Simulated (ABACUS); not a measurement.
# BIr (Pm-3m) in ABACUS: reference runs

Reference runs on BIr: the cell as given.

All numbers are computed with ABACUS 3.10.1; they aren't measurements. Logs are shortened: lines on timing, memory, paths and dates and some standing lists are left out, and cuts for length are marked.

## Step 1: Starting point

It takes space group Pm-3m (No. 221, cubic). Conventional cell: a = 2.736 Å, b = 2.736 Å, c = 2.736 Å, α = 90.00°, β = 90.00°, γ = 90.00°. B (site symmetry m-3m) has 8 Ir at 2.37 Å as nearest neighbours. Ir (site symmetry m-3m) is surrounded by 8 B at 2.37 Å.

The cell was built by a generator and needn't be a form met in nature.

## Step 2: Single point, PBE

Contents of INPUT:

```
INPUT_PARAMETERS
suffix              BIr
calculation         scf
basis_type          pw
pseudo_dir          ./
symmetry            1
dft_functional      pbe
ecutwfc             76
pseudo_rcut         7
nspin               1
nbands              14
ks_solver           dav
smearing_method     fd
smearing_sigma      0.00367493
scf_thr             1e-08
scf_nmax            100
mixing_type         broyden
mixing_beta         0.7
cal_force           1
cal_stress          1
kpar                4
```

Contents of STRU:

```
ATOMIC_SPECIES
B 10.8100 B.upf
Ir 192.2170 Ir.upf

LATTICE_CONSTANT
1.8897261246

LATTICE_VECTORS
2.7359300000 0.0000000000 0.0000000000
0.0000000000 2.7359300000 0.0000000000
0.0000000000 0.0000000000 2.7359300000

ATOMIC_POSITIONS
Direct

B
0.0
1
0.5000000000 0.5000000000 0.5000000000 1 1 1

Ir
0.0
1
0.0000000000 0.0000000000 0.0000000000 1 1 1
```

Contents of KPT:

```
K_POINTS
0
Gamma
10 10 10 0 0 0
```

Potentials or basis: PseudoDojo NC SR 0.4.1 PBE standard, plane waves.

Started as:

```
> OMP_NUM_THREADS=1 mpirun -np 4 abacus > log
```

running log:

```text
ABACUS v3.10.1

               Atomic-orbital Based Ab-initio Computation at UStc

 ------------------------------------------------------------------------------------

 READING GENERAL INFORMATION
                           global_out_dir = OUT.BIr/
                           global_in_card = INPUT
                               pseudo_dir = ./
                              orbital_dir =
                                    DSIZE = 4
                                    GSIZE = 1

 READING UNITCELL INFORMATION
                                    ntype = 2
                  lattice constant (Bohr) = 1.88973
              lattice constant (Angstrom) = 1

 READING ATOM TYPE 1
                               atom label = B
                      L=0, number of zeta = 1
                      L=1, number of zeta = 1
                      L=2, number of zeta = 1
             number of atom for this type = 1

 READING ATOM TYPE 2
                               atom label = Ir
                      L=0, number of zeta = 1
                      L=1, number of zeta = 1
                      L=2, number of zeta = 1
             number of atom for this type = 1

                        TOTAL ATOM NUMBER = 2
DIRECT COORDINATES
    atom                   x                   y                   z     mag                  vx                  vy                  vz
taud_B1            0.5000000000        0.5000000000        0.5000000000  0.0000        0.0000000000        0.0000000000        0.0000000000
taud_Ir1            0.0000000000        0.0000000000        0.0000000000  0.0000        0.0000000000        0.0000000000        0.0000000000

                          Volume (Bohr^3) = 138.201
                             Volume (A^3) = 20.4793

 Lattice vectors: (Cartesian coordinate: in unit of a_0)
             +2.73593                  +0                  +0
                   +0            +2.73593                  +0
                   +0                  +0            +2.73593
 Reciprocal vectors: (Cartesian coordinate: in unit of 2 pi/a_0)
            +0.365506                  -0                  +0
                   -0           +0.365506                  -0
                   +0                  -0           +0.365506
 The esolver type has been set to : ksdft_pw

                PAO radial cut off (Bohr) = 7

 Read in pseudopotential file is B.upf
                     pseudopotential type = NC
          exchange-correlation functional = PBE
                 nonlocal core correction = 1
                        valence electrons = 3
                                     lmax = 1
                           number of zeta = 2
                     number of projectors = 4
                           L of projector = 0
                           L of projector = 0
                           L of projector = 1
                           L of projector = 1
                PAO radial cut off (Bohr) = 7

 Read in pseudopotential file is Ir.upf
                     pseudopotential type = NC
          exchange-correlation functional = PBE
                 nonlocal core correction = 1
                        valence electrons = 17
                                     lmax = 3
                           number of zeta = 4
                     number of projectors = 8
                           L of projector = 0
                           L of projector = 0
                           L of projector = 1
                           L of projector = 1
                           L of projector = 2
                           L of projector = 2
                           L of projector = 3
                           L of projector = 3
     initial pseudo atomic orbital number = 14

 SETUP THE ELECTRONS NUMBER
             electron number of element B = 3
       total electron number of element B = 3
            electron number of element Ir = 17
      total electron number of element Ir = 17
            AUTOSET number of electrons:  = 20
                           occupied bands = 10
                                   NBANDS = 14
                                   NLOCAL = 18

%%%%%%%%%%%%%%%%%%%%%%%%%%%%%%%%%%%%%%%%%%%%%%%%%%%%%%%%%%%%%%%%%%%%%%%%%%%%%%%%%%%%%%%%%%%%%%%%%%%%%%%%%%
 Warning: the number of valence electrons in pseudopotential > 9 for Ir: [Xe] 4f14 5d7 6s2
 Pseudopotentials with additional electrons can yield (more) accurate outcomes, but may be less efficient.
 If you're confident that your chosen pseudopotential is appropriate, you can safely ignore this warning.
%%%%%%%%%%%%%%%%%%%%%%%%%%%%%%%%%%%%%%%%%%%%%%%%%%%%%%%%%%%%%%%%%%%%%%%%%%%%%%%%%%%%%%%%%%%%%%%%%%%%%%%%%%

 SETUP THE PLANE WAVE BASIS
 energy cutoff for charge/potential (unit:Ry) = 304
            fft grid for charge/potential = [ 30, 30, 30 ]
                        fft grid division = [ 1, 1, 1 ]
        big fft grid for charge/potential = [ 30, 30, 30 ]
                                     nbxx = 27000
                                     nrxx = 27000

 SETUP PLANE WAVES FOR CHARGE/POTENTIAL
                    number of plane waves = 12293
                         number of sticks = 657

 PARALLEL PW FOR CHARGE/POTENTIAL
     PROC   COLUMNS(POT)             PW
        1            657          12293
 --------------- sum -------------------
        1            657          12293
                            number of |g| = 174
                                  max |g| = 27.387
                                  min |g| = 0

----------- Double Check Mixing Parameters Begin ------------
mixing_type: broyden
mixing_beta: 0.7
mixing_gg0: 1
mixing_gg0_min: 0.1
mixing_ndim: 8
----------- Double Check Mixing Parameters End ------------

 LATTICE VECTORS: (CARTESIAN COORDINATE: IN UNIT OF A0)
             +2.73593                  +0                  +0
                   +0            +2.73593                  +0
                   +0                  +0            +2.73593
                       right hand lattice = 1
                                   NORM_A = 2.73593
                                   NORM_B = 2.73593
                                   NORM_C = 2.73593
                           ALPHA (DEGREE) = 90
                           BETA  (DEGREE) = 90
                           GAMMA (DEGREE) = 90

 The lattice vectors have been changed (STRU_SIMPLE.cif)

(for optimal symmetric configuration:)
                             BRAVAIS TYPE = 1
                     BRAVAIS LATTICE NAME = 01. Cubic P (simple)
                                    ibrav = 1
                                    IBRAV = 1
                                  BRAVAIS = SIMPLE CUBIC
                       LATTICE CONSTANT A = 2.73593
Original cell was already a primitive cell.
                        ROTATION MATRICES = 48
              PURE POINT GROUP OPERATIONS = 48
                   SPACE GROUP OPERATIONS = 48
                              POINT GROUP = O_h
               POINT GROUP IN SPACE GROUP = O_h

 SETUP K-POINTS
                                    nspin = 1
                   Input type of k points = Monkhorst-Pack(Gamma)
                                   nkstot = 1000
                       right hand lattice = 1
(for reciprocal lattice: )
                             BRAVAIS TYPE = 1
                     BRAVAIS LATTICE NAME = 01. Cubic P (simple)
                                    ibrav = 1
                       right hand lattice = 1
(for k-lattice: )
                             BRAVAIS TYPE = 1
                     BRAVAIS LATTICE NAME = 01. Cubic P (simple)
                                    ibrav = 1
                       right hand lattice = 1
                        ROTATION MATRICES = 48
                               nkstot_ibz = 56
K-POINTS REDUCTION ACCORDING TO SYMMETRY
     IBZ    DIRECT_X    DIRECT_Y    DIRECT_Z  WEIGHT  ibz2bz
       1  0.00000000  0.00000000  0.00000000  0.0010       0
       2  0.10000000  0.00000000  0.00000000  0.0060       1
       3  0.20000000  0.00000000  0.00000000  0.0060       2
       4  0.30000000  0.00000000  0.00000000  0.0060       3
       5  0.40000000  0.00000000  0.00000000  0.0060       4
       6  0.50000000  0.00000000  0.00000000  0.0030       5
[... 22 lines left out ...]
      29  0.40000000  0.20000000  0.10000000  0.0480     124
      30  0.50000000  0.20000000  0.10000000  0.0240     125
[... 26 further k points ...]

                               nkstot now = 56
[... K-POINTS DIRECT COORDINATES: 56 rows ...]

           k-point number in this process = 14
       minimum distributed K point number = 14
[... stars of the k points ...]

[... K-POINTS CARTESIAN COORDINATES: 14 rows ...]

[... K-POINTS DIRECT COORDINATES: 14 rows ...]

 SETUP PLANE WAVES FOR WAVE FUNCTIONS
     energy cutoff for wavefunc (unit:Ry) = 76
              fft grid for wave functions = [ 30, 30, 30 ]
                    number of plane waves = 1935
                         number of sticks = 185

 PARALLEL PW FOR WAVE FUNCTIONS
     PROC   COLUMNS(POT)             PW
        1            185           1935
 --------------- sum -------------------
        1            185           1935

 SETUP NONLOCAL PSEUDOPOTENTIALS IN PLANE WAVE BASIS
 B non-local projectors:
 projector 1 L=0
 projector 2 L=0
 projector 3 L=1
 projector 4 L=1
 Ir non-local projectors:
 projector 1 L=0
 projector 2 L=0
 projector 3 L=1
 projector 4 L=1
 projector 5 L=2
 projector 6 L=2
 projector 7 L=3
 projector 8 L=3
      TOTAL NUMBER OF NONLOCAL PROJECTORS = 40

 Init Non-Local PseudoPotential table :
 Init Non-Local-Pseudopotential done.

                                     npwx = 1551

 Make real space PAO into reciprocal space.
       max mesh points in Pseudopotential = 701
     dq(describe PAO in reciprocal space) = 0.01
                                    max q = 1050

 number of pseudo atomic orbitals for B is 2
WARNING: norm of atomic wavefunction # 1 of atomic type B is 0.999868, renormalized
WARNING: norm of atomic wavefunction # 2 of atomic type B is 0.997328, renormalized

 number of pseudo atomic orbitals for Ir is 4
WARNING: norm of atomic wavefunction # 3 of atomic type Ir is 0.999917, renormalized
WARNING: norm of atomic wavefunction # 4 of atomic type Ir is 0.998072, renormalized

 -------------------------------------------
 SELF-CONSISTENT
 -------------------------------------------
                                 init_chg = atomic

 PW ALGORITHM --------------- ION=   1  ELEC=   1--------------------------------
 Notice: Threshold on eigenvalues was too large.
 hsover_error=0.2 > DRHO=0.0482462
 Origin diag ethr = 0.01
 New diag ethr = 0.000241231

 Density error is 0.0488623484495
                          Error Threshold = 0.000241231113617
----------------------------------------------------------
     Energy           Rydberg                 eV
----------------------------------------------------------
 E_KohnSham     -236.1548556390      -3213.0516470573
 E_Harris       -238.2940481167      -3242.1568538732
 E_Fermi        1.6627399965         22.6227382444
----------------------------------------------------------
[... 63 lines left out ...]
 Density error is 6.80741569296e-09
                          Error Threshold = 5.2288685611e-11
----------------------------------------------------------
     Energy           Rydberg                 eV
----------------------------------------------------------
 E_KohnSham     -236.1779866387      -3213.3663604541
 E_KS(sigma->0) -236.1778598650      -3213.3646356089
 E_Harris       -236.1774661572      -3213.3592789407
 E_band         -7.8331600345        -106.5756098149
 E_one_elec     -47.5441537814       -646.8713980149
 E_Hartree      36.9029230127        502.0900258284
 E_xc           -46.1779514255       -628.2832613537
 E_Ewald        -179.3585508971      -2440.2982772234
 E_entropy(-TS) -0.0002535475        -0.0034496905
 E_descf        0.0000000000         0.0000000000
 E_exx          0.0000000000         0.0000000000
 E_Fermi        1.6452554427         22.3848486864
----------------------------------------------------------

 charge density convergence is achieved
 final etot is -3213.3663605 eV
 EFERMI = 22.384848686 eV

 STATE ENERGY(eV) AND OCCUPATIONS    NSPIN == 1
 1/14 kpoint (Cartesian) = 0.0000 0.0000 0.0000 (1551 pws)
       1       -71.0347     0.00200000
       2       -27.6845     0.00200000
       3       -27.6845     0.00200000
       4       -27.6845     0.00200000
       5        8.12571     0.00200000
       6        15.5460     0.00200000
       7        15.5460     0.00200000
       8        21.2283     0.00200000
       9        21.2283     0.00200000
      10        21.2283     0.00200000
      11        23.9102    1.12714e-16
      12        23.9102    1.12714e-16
      13        23.9102    1.12714e-16
      14        32.5146        0.00000
[... 65 lines left out ...]
 6/14 kpoint (Cartesian) = 0.18275 0.0000 0.0000 (1542 pws)
       1       -71.0144     0.00600000
       2       -28.0906     0.00600000
       3       -27.6483     0.00600000
       4       -27.6483     0.00600000
       5        12.3050     0.00600000
       6        13.3145     0.00600000
       7        16.3422     0.00600000
       8        17.7967     0.00600000
       9        17.7967     0.00600000
      10        21.5339     0.00600000
      11        23.4868    1.60828e-12
      12        29.5220    6.10338e-65
      13        29.5220    6.10338e-65
      14        35.1435        0.00000

[... levels at 8 further k points ...]

------------------------------------------------------------------------------------------
 TOTAL-FORCE (eV/Angstrom)
------------------------------------------------------------------------------------------
                        B1         0.0000000000         0.0000000000         0.0000000000
                       Ir1         0.0000000000         0.0000000000         0.0000000000
------------------------------------------------------------------------------------------

----------------------------------------------------------------
 TOTAL-STRESS (KBAR)
----------------------------------------------------------------
        -2.2862434840        -0.0000000000         0.0000000000
         0.0000000000        -2.2862434840         0.0000000000
         0.0000000000         0.0000000000        -2.2862434840
----------------------------------------------------------------
 TOTAL-PRESSURE: -2.286243 KBAR

 --------------------------------------------
 !FINAL_ETOT_IS -3213.3663604541038694 eV
 --------------------------------------------
```

Wall time 7.1 s (4 MPI ranks of AMD EPYC 7R43 (Zen 3), shared host); peak memory 0.28 GiB.

What came out:

| Property | Result |
| --- | --- |
| Free energy | -3213.3664 eV |
| Pressure | -0.2 GPa |
| Band gap on the k mesh | none (metal or under the smearing width) |
